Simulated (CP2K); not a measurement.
# CH3AlClO (SMILES C[O][Al][Cl]): GFN2-xTB

Wanted: a single-point energy of CH3AlClO. 

Program for the calculation: CP2K 2026.2.

2 further runs of the same task are left out: 1 that didn't finish, 1 set aside as unsound or not needed.

## 1. The molecule

CH3AlClO: 7 atoms, total charge 0, spin state doublet. SMILES: `C[O][Al][Cl]`. The coordinates come from a PBE0-D4/def2-TZVP relaxation. This is one conformer, not always the lowest.

Bond lengths: C1–O2 1.402 Å, O2–Al3 1.678 Å, Al3–Cl4 2.117 Å, C1–H5 1.094 Å, C1–H6 1.095 Å, C1–H7 1.094 Å. Angles: C1–O2–Al3 137.2°, O2–Al3–Cl4 119.4°, O2–C1–H5 109.8°, O2–C1–H6 112.2°, O2–C1–H7 109.8°, H5–C1–H6 108.4°, H5–C1–H7 108.1°, H6–C1–H7 108.4°.

## 2. A single-point energy at GFN2-xTB

molecule.xyz

```xyz
7

C      0.040800     0.884800     0.297300
O      0.872500    -0.061600    -0.318100
Al     0.754800    -1.652600    -0.837000
Cl    -1.070300    -2.695900    -0.586200
H     -0.047400     1.769900    -0.339800
H     -0.964500     0.492600     0.485800
H      0.475300     1.194800     1.252400
```

mol.inp

```
&GLOBAL
 PROJECT_NAME mol
 RUN_TYPE ENERGY
 PRINT_LEVEL MEDIUM
&END GLOBAL

&FORCE_EVAL
 METHOD Quickstep
 &DFT
  MULTIPLICITY 2
  UKS T
  &QS
   METHOD XTB
   EPS_DEFAULT 1.0E-10
   &XTB
    GFN_TYPE TBLITE
    &TBLITE
     METHOD GFN2
    &END TBLITE
    CHECK_ATOMIC_CHARGES F
   &END XTB
  &END QS
  &POISSON
   PERIODIC NONE
   POISSON_SOLVER ANALYTIC
  &END POISSON
  &SCF
   SCF_GUESS ATOMIC
   EPS_SCF 1.0E-06
   MAX_SCF 150
   ADDED_MOS 2
   LEVEL_SHIFT 0.5
   &DIAGONALIZATION
    ALGORITHM STANDARD
   &END DIAGONALIZATION
   &MIXING
    METHOD DIRECT_P_MIXING
    ALPHA 0.4
   &END MIXING
  &END SCF
  &PRINT
   &MOMENTS
    PERIODIC F
    REFERENCE COM
    MAX_MOMENT 1
   &END MOMENTS
   &MO ON
    ENERGIES T
    OCCUPATION_NUMBERS T
    NDIGITS 6
    &EACH
     QS_SCF 0
    &END EACH
    ADD_LAST NUMERIC
   &END MO
   &HIRSHFELD OFF
   &END HIRSHFELD
  &END PRINT
 &END DFT
 &SUBSYS
  &CELL
   ABC 11.9 14.5 12.1
   PERIODIC NONE
  &END CELL
  &TOPOLOGY
   COORD_FILE_NAME molecule.xyz
   COORD_FILE_FORMAT XYZ
   &CENTER_COORDINATES
   &END CENTER_COORDINATES
  &END TOPOLOGY
 &END SUBSYS
&END FORCE_EVAL
```

The run is started by

```bash
$ OMP_NUM_THREADS=1 cp2k.psmp -i mol.inp > mol.out 2>&1
```

Standard output:

```text
CP2K| version string:                                       CP2K version 2026.2
[...]
 GLOBAL| Method name                                                        CP2K
[...]
 GLOBAL| Run type                                                         ENERGY
[...]
                             - Atoms:                                          7
[...]
                             - Spherical basis functions:                     29
[...]
 Number of electrons:                                                         12
[...]
  *** SCF run converged in    76 steps ***
[...]
  Fermi energy:                                                -0.34160739521916
[...]
 TB_DIPOLE| Moment [Debye]          0.94872602       0.65240820      -0.08987705
 TB_DIPOLE| Derivative [a.u.]       0.00000000       0.00000000       0.00000000
[...]
 ENERGY| Total FORCE_EVAL ( QS ) energy [hartree]            -13.424710502079185
[...]
```

Run time: 0.4 s. Hardware: 1 thread of Arm Neoverse V2, shared host.

## 3. Outcome

Level: GFN2-xTB.

| quantity | value |
| --- | --- |
| total energy | -13.42471 Eh |
| dipole moment (from atomic charges alone) | 1.15 D |
| HOMO energy (highest over α and β) | -9.55 eV |
| LUMO energy (lowest over α and β) | -9.04 eV |

What this shows: The dipole comes from point charges on the atoms alone, without atomic dipoles, so it is partial.
